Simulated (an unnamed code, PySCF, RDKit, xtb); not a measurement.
# Solving BSi2H3O, step by step, part 2 of 2

Task: start from the formula BSi2H3O, draw up candidate structures, narrow them down in stages, and characterise the one that lies lowest at 298.15 K.

xtb, the unnamed code and PySCF; isolated molecules. The steps go on from the part before.

## Step 10: c005a at CCSD(T)/def2-TZVP

Contents of input.yaml:

```yaml
crystal:
  periodic: [false, false, false]
  atoms:
    - {symbol: B, position_ang: [-2.857165, 1.421008, 0.287970]}
    - {symbol: O, position_ang: [-1.856705, 0.528407, 0.091334]}
    - {symbol: Si, position_ang: [-1.378406, 0.208756, 1.737516]}
    - {symbol: Si, position_ang: [-2.751420, 2.075318, 2.336352]}
    - {symbol: H, position_ang: [-3.574594, 1.749201, -0.633698]}
    - {symbol: H, position_ang: [-1.841320, -1.165323, 2.106054]}
    - {symbol: H, position_ang: [0.116274, 0.234561, 1.812862]}
basis:
  gaussian: {orbitals: def2-TZVP}
magnetization: {spin_polarized: false, initial_magnetization: 0}
correlation: {method: ccsd_t, frozen_orbitals: {O: 1, Si: 5, B: 1, H: 0}}
```

Launch:

```
$ dft run input.yaml --threads 2 --pin off --max-ram 4350MiB --events-out events.jsonl --progress --plain --runs-dir runs
```

What it wrote (excerpt; [...] marks lines left out):

```text
Warning: RAYON_NUM_THREADS=2 ignored (pool sized by the plan → 2); use --threads N
Functional definition: HF
  name "HF"
[...]
992 factors; integrals over basis functions are off by at most 1.3e-3 eV
[...]
mean field -18481.97804493 eV, -679.2001656165 hartree, gradient 5.1e-6 eV, S^2 0.000000; 0 other end points of the search recorded, 0 dependent functions left out; unrestricted orbitals would lower it
12 core orbitals not correlated: weight in the atoms' cores, before any rotation towards them, 1.000 or more for the frozen orbitals, at most 0.000 for the correlated occupied ones
reference -18481.97804493 eV, -679.2001656165 hartree; 10, 10 occupied and 132, 132 virtual orbitals, 992 factors
second order -14.35863516 eV of doubles, -0.00000000 eV of singles
cycle   1  -14.89507410 eV  change   -5.4e-1 eV  update   1.1e-1
[...]
cycle  15  -15.53126741 eV  change    2.3e-6 eV  update   1.3e-5
perturbative correction -0.68865605 eV, -0.0253076429 hartree
Total energy: -18498.19796838 eV, -679.7962368091 hartree
```

Run time: 20 s. Hardware: 2 threads of Arm Neoverse V1, shared host; peak memory 0.99 GiB.

For c650a, c005a the log finds that unrestricted Hartree-Fock orbitals lie lower, a sign to watch the closed-shell reference there.

## Step 11: Putting it together

Energies in kcal/mol from c650a; G adds the thermal terms to the CCSD(T)/def2-TZVP energy. The columns left of the relaxed level are at the tight-binding geometries.

| label | SMILES | spin | r2SCAN-D4/def2-SVP | PBE0-D3(BJ)/def2-SVP | HF/def2-TZVP | MP2/def2-TZVP | CCSD(T)/def2-TZVP | G | share at equilibrium | T1 |
| --- | --- | --- | --- | --- | --- | --- | --- | --- | --- | --- |
| c650a | B1O[Si][SiH2]1 | singlet | 0.0 | 0.0 | 0.0 | 0.0 | 0.0 | 0.0 | 100.0 % | 0.021 |
| c005a | B1O[SiH2][Si]1 | singlet | 17.3 | 11.0 | 4.9 | 9.8 | 9.1 | 8.7 | < 0.1 % | 0.018 |
| c005at | B1O[SiH2][Si]1 | triplet | 16.0 | 12.6 | 0.6 | 14.5 | 15.7 | 16.3 | < 0.1 % | 0.025 |

Lowest found: c650a, `B1O[Si][SiH2]1`, a singlet of point group C1. Bond lengths: B1–O2 1.375 Å, B1–Si3 2.019 Å, O2–Si4 1.737 Å, Si3–Si4 2.420 Å, B1–H5 1.210 Å, Si3–H6 1.493 Å, Si3–H7 1.500 Å. Some angles: B1–O2–Si4 104.2°, O2–B1–Si3 101.1°, B1–Si3–Si4 66.8°, O2–Si4–Si3 77.4°, O2–B1–H5 120.4°, Si3–B1–H5 138.0°, B1–Si3–H6 129.3°, B1–Si3–H7 106.2°, Si4–Si3–H6 132.4°, Si4–Si3–H7 102.1°.

```xyz
7

B    -2.0232    1.7161    0.6664
O    -3.3743    1.6963    0.9217
Si   -1.4721   -0.1054    1.3415
Si   -3.5277    0.6977    2.3352
H    -1.4892    2.7283    0.2736
H    -0.1719   -0.5416    1.9316
H    -1.9753   -1.0945    0.3324
```

## Step 12: Density, orbitals and dipole (PBE0/def2-TZVPD)

Contents of input.yaml:

```yaml
crystal:
  periodic: [false, false, false]
  atoms:
    - {symbol: B, position_ang: [-2.023207, 1.716080, 0.666360]}
    - {symbol: O, position_ang: [-3.374277, 1.696331, 0.921690]}
    - {symbol: Si, position_ang: [-1.472070, -0.105447, 1.341450]}
    - {symbol: Si, position_ang: [-3.527737, 0.697724, 2.335233]}
    - {symbol: H, position_ang: [-1.489240, 2.728325, 0.273612]}
    - {symbol: H, position_ang: [-0.171933, -0.541592, 1.931607]}
    - {symbol: H, position_ang: [-1.975276, -1.094538, 0.332390]}
basis:
  gaussian:
    orbitals: def2-TZVPD
hamiltonian:
  xc: {name: PBE0}
output: {forces: true, orbitals: {seedname: orbitals}}
```

Launch:

```
$ dft run input.yaml --threads 2 --pin off --max-ram 4350MiB --events-out events.jsonl --progress --plain --runs-dir runs
```

What it wrote (excerpt; [...] marks lines left out):

```text
Warning: RAYON_NUM_THREADS=2 ignored (pool sized by the plan → 2); use --threads N
Functional definition: PBE0
  name "PBE0"
[...]
1094 factors; their error is unknown
[...]
mean field -18518.78565095 eV, -680.5528201886 hartree, gradient 1.9e-5 eV, S^2 0.000000; 0 other end points of the search recorded, 0 dependent functions left out
[...]
reference -18518.78568682 eV, -680.5528215070 hartree; 22, 22 occupied and 168, 168 virtual orbitals, 1094 factors
Total energy: -18518.78568682 eV, -680.5528215070 hartree
Atom 0 at    -2.023207     1.716080     0.666360 Å, force     0.180773     0.165098    -0.066873 eV/Å
Atom 1 at    -3.374277     1.696331     0.921690 Å, force    -0.094715    -0.324668     0.472348 eV/Å
Atom 2 at    -1.472070    -0.105447     1.341450 Å, force    -0.057928    -0.052923     0.007043 eV/Å
Atom 3 at    -3.527737     0.697724     2.335233 Å, force     0.139420     0.309160    -0.526820 eV/Å
Atom 4 at    -1.489240     2.728325     0.273612 Å, force    -0.130864    -0.218634     0.086872 eV/Å
Atom 5 at    -0.171933    -0.541592     1.931607 Å, force    -0.087351     0.030116    -0.062486 eV/Å
Atom 6 at    -1.975276    -1.094538     0.332390 Å, force     0.050664     0.091850     0.089916 eV/Å
Dipole moment:     0.080719    -0.127751     0.139833 e Å
```

Wall time 4.8 s (2 threads of Arm Neoverse V1, shared host).

## Step 13: Frequencies after a tight-binding relaxation (GFN2-xTB)

Contents of start.xyz:

```xyz
7
c650a
B     -2.023207     1.716080     0.666360
O     -3.374277     1.696331     0.921690
Si    -1.472070    -0.105447     1.341450
Si    -3.527737     0.697724     2.335233
H     -1.489240     2.728325     0.273612
H     -0.171933    -0.541592     1.931607
H     -1.975276    -1.094538     0.332390
```

Launch:

```
$ xtb start.xyz --gfn 2 --ohess tight
```

What it wrote (excerpt; [...] marks lines left out):

```text
* xtb version 6.7.1
[...]
          :  # basis functions                  31          :
[...]
          :  # electrons                        20          :
[...]
          :  Hamiltonian                  GFN2-xTB          :
[...]
          :  net charge                          0          :
          :  unpaired electrons                  0          :
[...]
   *** convergence criteria satisfied after 16 iterations ***
[...]
   *** GEOMETRY OPTIMIZATION CONVERGED AFTER 15 ITERATIONS ***
[...]
   *** convergence criteria satisfied after 3 iterations ***
[...]
         ::                     SUMMARY                     ::
         :::::::::::::::::::::::::::::::::::::::::::::::::::::
         :: total energy             -10.269248956920 Eh    ::
         :: gradient norm              0.000214507902 Eh/a0 ::
         :: HOMO-LUMO gap              1.445344424734 eV    ::
         ::.................................................::
         :: SCC energy               -10.328444491216 Eh    ::
         :: -> isotropic ES            0.053551318272 Eh    ::
         :: -> anisotropic ES         -0.008449901069 Eh    ::
         :: -> anisotropic XC         -0.008117380893 Eh    ::
         :: -> dispersion             -0.004861695794 Eh    ::
         :: repulsion energy           0.059195534295 Eh    ::
         :: add. restraining           0.000000000000 Eh    ::
         :: total charge               0.000000000000 e     ::
         :::::::::::::::::::::::::::::::::::::::::::::::::::::
[...]
        10        2.0000           -0.3060932              -8.3292 (HOMO)
        11                         -0.2529779              -6.8839 (LUMO)
[...]
     #   Z          covCN         q      C6AA      α(0)
     1   5          2.958     0.268    17.274     6.934
     2   8          1.577    -0.489    22.709     6.430
     3  14          3.699     0.271   103.012    19.439
     4  14          1.980     0.381   184.827    28.905
     5   1          0.936    -0.143     7.328     4.232
     6   1          0.914    -0.143     7.330     4.235
     7   1          0.913    -0.145     7.458     4.272
[...]
          | TOTAL ENERGY              -10.269248956919 Eh   |
          | TOTAL ENTHALPY            -10.231213408148 Eh   |
          | TOTAL FREE ENERGY         -10.267118364624 Eh   |
          | GRADIENT NORM               0.000214377382 Eh/α |
[...]
```

## Step 14: Electronic excitations (TD-B3LYP/def2-SVPD)

An in-house driver calls PySCF's response routines at TD-B3LYP/def2-SVPD; it has no typed input.

What it wrote:

```text
coarse grid: 7280 points
cycle   1  E = -680.4375067665  dE =  3.084e-01  |g| = 7.207e-01  |ddm| = 3.035e+00
cycle   2  E = -679.6926914643  dE =  7.448e-01  |g| = 1.923e+00  |ddm| = 2.930e+00
cycle   3  E = -680.5484243623  dE = -8.557e-01  |g| = 6.929e-02  |ddm| = 2.303e+00
cycle   4  E = -680.5490444833  dE = -6.201e-04  |g| = 5.747e-02  |ddm| = 2.977e-01
cycle   5  E = -680.5505069927  dE = -1.463e-03  |g| = 8.407e-03  |ddm| = 1.396e-01
cycle   6  E = -680.5505345724  dE = -2.758e-05  |g| = 2.628e-03  |ddm| = 2.029e-02
cycle   7  E = -680.5505371281  dE = -2.556e-06  |g| = 7.612e-04  |ddm| = 6.338e-03
final grid: 62384 points
cycle   8  E = -680.6458269982  dE = -1.112e-05  |g| = 1.520e-03  |ddm| = 2.515e-02
cycle   9  E = -680.6458264566  dE =  5.416e-07  |g| = 2.011e-03  |ddm| = 5.931e-03
cycle  10  E = -680.6458278510  dE = -1.394e-06  |g| = 2.160e-04  |ddm| = 3.306e-03
cycle  11  E = -680.6458278555  dE = -4.559e-09  |g| = 1.756e-04  |ddm| = 4.520e-04
cycle  12  E = -680.6458278621  dE = -6.576e-09  |g| = 3.373e-05  |ddm| = 2.288e-04
cycle  13  E = -680.6458278625  dE = -3.593e-10  |g| = 6.329e-06  |ddm| = 6.884e-05
converged SCF energy = -680.6458278625

Static polarisability (au): isotropic 80.207, principal 60.682 77.719 102.220

Singlet excitations
state   eV       nm        f      main configurations
  1   2.0277    611.5   0.00277   H->L 0.99
  2   3.5669    347.6   0.01662   H->L+1 0.87, H-1->L 0.11
  3   3.8962    318.2   0.01847   H-1->L 0.86, H->L+1 0.10
  4   4.6820    264.8   0.02343   H->L+2 0.77, H->L+3 0.20
  5   5.0439    245.8   0.00812   H-1->L+1 0.94
  6   5.3831    230.3   0.30871   H->L+3 0.67, H->L+2 0.15
  7   5.6710    218.6   0.04287   H->L+4 0.89
  8   5.7827    214.4   0.04404   H-2->L 0.82

Triplet excitations (Tamm-Dancoff, eV): 1.3239 3.0738 3.4724
```

The roots found:

```csv
excited state,energy (eV),strength
1,2.028,0.0028
2,3.567,0.0166
3,3.896,0.0185
4,4.682,0.0234
5,5.044,0.0081
6,5.383,0.3087
7,5.671,0.0429
8,5.783,0.0440
```

## Step 15: NMR shieldings (GIAO PBE0/pcSseg-1)

An in-house driver calls PySCF's response routines at GIAO PBE0/pcSseg-1; it has no typed input.

What it wrote:

```text
coarse grid: 7280 points
cycle   1  E = -680.3306385038  dE =  3.233e-01  |g| = 6.893e-01  |ddm| = 2.523e+00
cycle   2  E = -679.8576234905  dE =  4.730e-01  |g| = 1.616e+00  |ddm| = 1.873e+00
cycle   3  E = -680.4268901081  dE = -5.693e-01  |g| = 7.459e-02  |ddm| = 1.472e+00
cycle   4  E = -680.4277900637  dE = -9.000e-04  |g| = 5.016e-02  |ddm| = 2.118e-01
cycle   5  E = -680.4287430912  dE = -9.530e-04  |g| = 7.483e-03  |ddm| = 1.079e-01
cycle   6  E = -680.4287600162  dE = -1.692e-05  |g| = 2.086e-03  |ddm| = 1.289e-02
cycle   7  E = -680.4287616168  dE = -1.601e-06  |g| = 6.591e-04  |ddm| = 4.853e-03
final grid: 62384 points
cycle   8  E = -680.4593195883  dE = -9.006e-06  |g| = 6.384e-03  |ddm| = 1.106e-02
cycle   9  E = -680.4593006997  dE =  1.889e-05  |g| = 1.191e-02  |ddm| = 1.111e-02
cycle  10  E = -680.4593263516  dE = -2.565e-05  |g| = 7.367e-04  |ddm| = 8.309e-03
cycle  11  E = -680.4593264922  dE = -1.406e-07  |g| = 1.571e-04  |ddm| = 1.276e-03
cycle  12  E = -680.4593265014  dE = -9.220e-09  |g| = 2.440e-05  |ddm| = 3.202e-04
cycle  13  E = -680.4593265016  dE = -1.958e-10  |g| = 8.218e-06  |ddm| = 5.767e-05
converged SCF energy = -680.4593265016

GIAO shielding tensors (ppm)
atom      isotropic    diamagn.    paramagn.     s11        s22        s33       span
  0 B       38.334     199.621    -161.287    -41.626     52.248    104.381    146.007
  1 O     -242.631     392.292    -634.924   -596.087   -493.893    362.086    958.174
  2 Si     417.677     880.903    -463.226    279.940    464.869    508.221    228.281
  3 Si    -320.253     874.731   -1194.984  -1564.878    210.963    393.156   1958.035
  4 H       23.856      30.155      -6.299     19.977     24.365     27.225      7.248
  5 H       27.121      27.685      -0.564     23.766     25.726     31.869      8.103
  6 H       28.080      27.824       0.255     24.703     25.778     33.758      9.054
```

Isotropic shieldings, averaged over atoms that the bond graph makes equivalent (absolute, not shifts):

```csv
atoms,shielding (ppm)
B1,38.3
O2,-242.6
Si3,417.7
Si4,-320.3
H5,23.86
"H6, H7",27.60
```

## Step 16: The cation at the same geometry (PBE0/def2-TZVPD)

Edit input.yaml of step 12 so:

```diff
@@ -1 +1,4 @@
+basis:
+  gaussian:
+    orbitals: def2-TZVPD
 crystal:
@@ -10,7 +13,7 @@
     - {symbol: H, position_ang: [-1.975276, -1.094538, 0.332390]}
-basis:
-  gaussian:
-    orbitals: def2-TZVPD
+total_charge: 1
+magnetization:
+  spin_polarized: true
+  initial_magnetization: 1
 hamiltonian:
   xc: {name: PBE0}
-output: {forces: true, orbitals: {seedname: orbitals}}
```

Launch:

```
$ dft run input.yaml --threads 2 --pin off --max-ram 4350MiB --events-out events.jsonl --progress --plain --runs-dir runs
```

What it wrote:

```text
Warning: RAYON_NUM_THREADS=2 ignored (pool sized by the plan → 2); use --threads N
Functional definition: PBE0
  name "PBE0"
  parameter a = 0.25
  parameter kappa = 0.804
  parameter beta = 0.06672455060314922
  exchange = (1 - a)*pbe_x(kappa = kappa, mu = beta*pi^2/3) + a*exact_x
  correlation = pbe_c(beta = beta)
1094 factors; their error is unknown
mean field evaluation 1: about -18492.6431 eV, gradient 6.5e1 eV
mean field evaluation 2: about -18302.1524 eV, gradient 1.6e2 eV
mean field evaluation 4: about -18510.1287 eV, gradient 1.0e1 eV
mean field evaluation 8: about -18510.6833 eV, gradient 8.9e-2 eV
mean field evaluation 16: about -18510.6959 eV, gradient 2.5e-3 eV
mean field -18510.69588633 eV, -680.2555268222 hartree, gradient 1.7e-5 eV, S^2 0.764521; 0 other end points of the search recorded, 0 dependent functions left out
reference -18510.69592208 eV, -680.2555281361 hartree; 22, 21 occupied and 168, 169 virtual orbitals, 1094 factors
Total energy: -18510.69592208 eV, -680.2555281361 hartree
```

It took 7.5 s on 2 threads of Arm Neoverse V1, shared host; peak memory 0.52 GiB.

Difference from the parent: 8.09 eV.

## Step 17: The anion at the same geometry (PBE0/def2-TZVPD)

Contents of input.yaml:

```yaml
crystal:
  periodic: [false, false, false]
  atoms:
    - symbol: B
      position_ang: [-2.023207, 1.716080, 0.666360]
    - symbol: O
      position_ang: [-3.374277, 1.696331, 0.921690]
    - symbol: Si
      position_ang: [-1.472070, -0.105447, 1.341450]
    - symbol: Si
      position_ang: [-3.527737, 0.697724, 2.335233]
    - symbol: H
      position_ang: [-1.489240, 2.728325, 0.273612]
    - symbol: H
      position_ang: [-0.171933, -0.541592, 1.931607]
    - symbol: H
      position_ang: [-1.975276, -1.094538, 0.332390]
basis:
  gaussian: {orbitals: def2-TZVPD}
total_charge: -1
magnetization: {spin_polarized: true, initial_magnetization: 1}
hamiltonian: {xc: pbe0}
scf: {lower_state_search: off}
```

Launch:

```
$ dft run input.yaml --threads 2 --pin off --max-ram 4350MiB --events-out events.jsonl --progress --plain --runs-dir runs
```

What it wrote (excerpt; [...] marks lines left out):

```text
Warning: RAYON_NUM_THREADS=2 ignored (pool sized by the plan → 2); use --threads N
Functional definition: PBE0
  name "PBE0"
[...]
1094 factors; their error is unknown
[...]
mean field -18519.86686717 eV, -680.5925541518 hartree, gradient 4.2e-6 eV, S^2 0.759554; 0 other end points of the search recorded, 0 dependent functions left out
reference -18519.86691157 eV, -680.5925557834 hartree; 23, 22 occupied and 167, 168 virtual orbitals, 1094 factors
Total energy: -18519.86691157 eV, -680.5925557834 hartree
Checks for a lower state left out: stability, starts, cluster_reference, orbital_swaps, neighbouring_geometries, increment
```

Run time: 5.1 s. Hardware: 2 threads of Arm Neoverse V1, shared host.

Parent less the species with the added electron: 1.08 eV.

## Step 18: The triplet at the same geometry (PBE0/def2-TZVPD)

Contents of input.yaml:

```yaml
basis:
  gaussian: {orbitals: def2-TZVPD}
crystal:
  periodic: [false, false, false]
  atoms:
    - {symbol: B, position_ang: [-2.023207, 1.716080, 0.666360]}
    - {symbol: O, position_ang: [-3.374277, 1.696331, 0.921690]}
    - {symbol: Si, position_ang: [-1.472070, -0.105447, 1.341450]}
    - {symbol: Si, position_ang: [-3.527737, 0.697724, 2.335233]}
    - {symbol: H, position_ang: [-1.489240, 2.728325, 0.273612]}
    - {symbol: H, position_ang: [-0.171933, -0.541592, 1.931607]}
    - {symbol: H, position_ang: [-1.975276, -1.094538, 0.332390]}
magnetization: {spin_polarized: true, initial_magnetization: 2}
hamiltonian: {xc: {name: PBE0}}
```

Launch:

```
$ dft run input.yaml --threads 2 --pin off --max-ram 4350MiB --events-out events.jsonl --progress --plain --runs-dir runs
```

What it wrote:

```text
Warning: RAYON_NUM_THREADS=2 ignored (pool sized by the plan → 2); use --threads N
Functional definition: PBE0
  name "PBE0"
  parameter a = 0.25
  parameter kappa = 0.804
  parameter beta = 0.06672455060314922
  exchange = (1 - a)*pbe_x(kappa = kappa, mu = beta*pi^2/3) + a*exact_x
  correlation = pbe_c(beta = beta)
1094 factors; their error is unknown
mean field evaluation 1: about -18507.8448 eV, gradient 4.4e1 eV
mean field evaluation 2: about -18413.6788 eV, gradient 1.4e2 eV
mean field evaluation 4: about -18516.4046 eV, gradient 1.4e1 eV
mean field evaluation 8: about -18517.4990 eV, gradient 1.5e-1 eV
mean field evaluation 16: about -18517.5138 eV, gradient 2.6e-3 eV
mean field -18517.51380685 eV, -680.5060807802 hartree, gradient 1.7e-5 eV, S^2 2.013220; 0 other end points of the search recorded, 0 dependent functions left out
reference -18517.51384655 eV, -680.5060822391 hartree; 23, 21 occupied and 167, 169 virtual orbitals, 1094 factors
Total energy: -18517.51384655 eV, -680.5060822391 hartree
```

It took 7.5 s on 2 threads of Arm Neoverse V1, shared host; peak memory 0.52 GiB.

It lies 1.27 eV above the singlet.

## Step 19: Stability of the closed-shell solution (PBE0/def2-SVP)

Contents of input.py:

```python
from pyscf import gto, dft

mol = gto.M(
    atom=[
    ('B', (-2.023207, 1.716080, 0.666360)),
    ('O', (-3.374277, 1.696331, 0.921690)),
    ('Si', (-1.472070, -0.105447, 1.341450)),
    ('Si', (-3.527737, 0.697724, 2.335233)),
    ('H', (-1.489240, 2.728325, 0.273612)),
    ('H', (-0.171933, -0.541592, 1.931607)),
    ('H', (-1.975276, -1.094538, 0.332390)),
],
    charge=0,
    spin=0,
    max_memory=3100,
    verbose=3,
    basis='def2-svp',
)

mf = dft.RKS(mol)
mf.xc = 'pbe0'
mf = mf.density_fit(auxbasis='def2-universal-jkfit')
mf.max_cycle = 100
mf.grids.level = 3
mf.kernel()
if not mf.converged:
    mf = mf.newton().run(mf.mo_coeff, mf.mo_occ)

energy = mf.e_tot
print('E = %.10f Eh' % energy)
mo_i, mo_e, stable_i, stable_e = mf.stability(internal=True, external=True, return_status=True)
print('stable: internal', stable_i, 'external', stable_e)
```

Launch:

```
$ OMP_NUM_THREADS=2 python input.py
```

What it wrote:

```text
converged SCF energy = -680.232170136704
E = -680.2321701367 Eh
<class 'pyscf.df.df_jk.DFRKS'> wavefunction is stable in the internal stability analysis
<class 'pyscf.df.df_jk.DFRKS'> wavefunction is stable in the real -> complex stability analysis
<class 'pyscf.df.df_jk.DFRKS'> wavefunction is stable in the RHF/RKS -> UHF/UKS stability analysis
stable: internal True external True
```

## Step 20: Results

This closing draws on all 2 parts.

| quantity | value |
| --- | --- |
| lowest structure found | B1O[Si][SiH2]1, singlet, C1 |
| next finalist | B1O[SiH2][Si]1, singlet, 8.7 kcal/mol higher in G |
| share at equilibrium, among the finalists | 100.0 % |
| funnel | 164 starts, 107 minima at GFN2-xTB, 20 screening runs, 3 relaxed, 3 ranked |
| harmonic wavenumbers, lowest and highest (PBE0-D3(BJ)/def2-SVP) | 234 and 2618 cm⁻¹ |
| rotational constants, same geometry | 0.2598, 0.1514, 0.1019 cm⁻¹ |
| dipole moment (PBE0/def2-TZVPD) | 0.99 D |
| HOMO energy (PBE0/def2-TZVPD) | -6.19 eV |
| LUMO energy (PBE0/def2-TZVPD) | -2.77 eV |
| HOMO–LUMO gap (PBE0/def2-TZVPD) | 3.42 eV |
| lowest excitation (TD-B3LYP/def2-SVPD) | 2.03 eV (f = 0.003) |
| strongest of the states computed, same level | 5.38 eV (f = 0.309) |
| lowest triplet excitation, same level, Tamm-Dancoff | 1.32 eV |
| vertical ionisation energy | 8.09 eV |
| vertical electron affinity | 1.08 eV |
| vertical triplet less singlet | +1.27 eV |

In words: The search ends on `B1O[Si][SiH2]1`. The margin of 8.7 kcal/mol over the next finalist is beyond the usual error of the last level; it says nothing of structures that weren't ranked. r2SCAN-D4/def2-SVP, PBE0-D3(BJ)/def2-SVP, HF/def2-TZVP and MP2/def2-TZVP already put its bonding pattern lowest among the structures in one piece. A large T1 diagnostic among the finalists warns that one reference determinant may not suffice. It concerns: the winner. 24 minima inside the window were never screened. Lowest found is not proven lowest: the search is finite, and each finalist counts with one conformer. Patterns outside the rules of the enumeration were met only by chance.
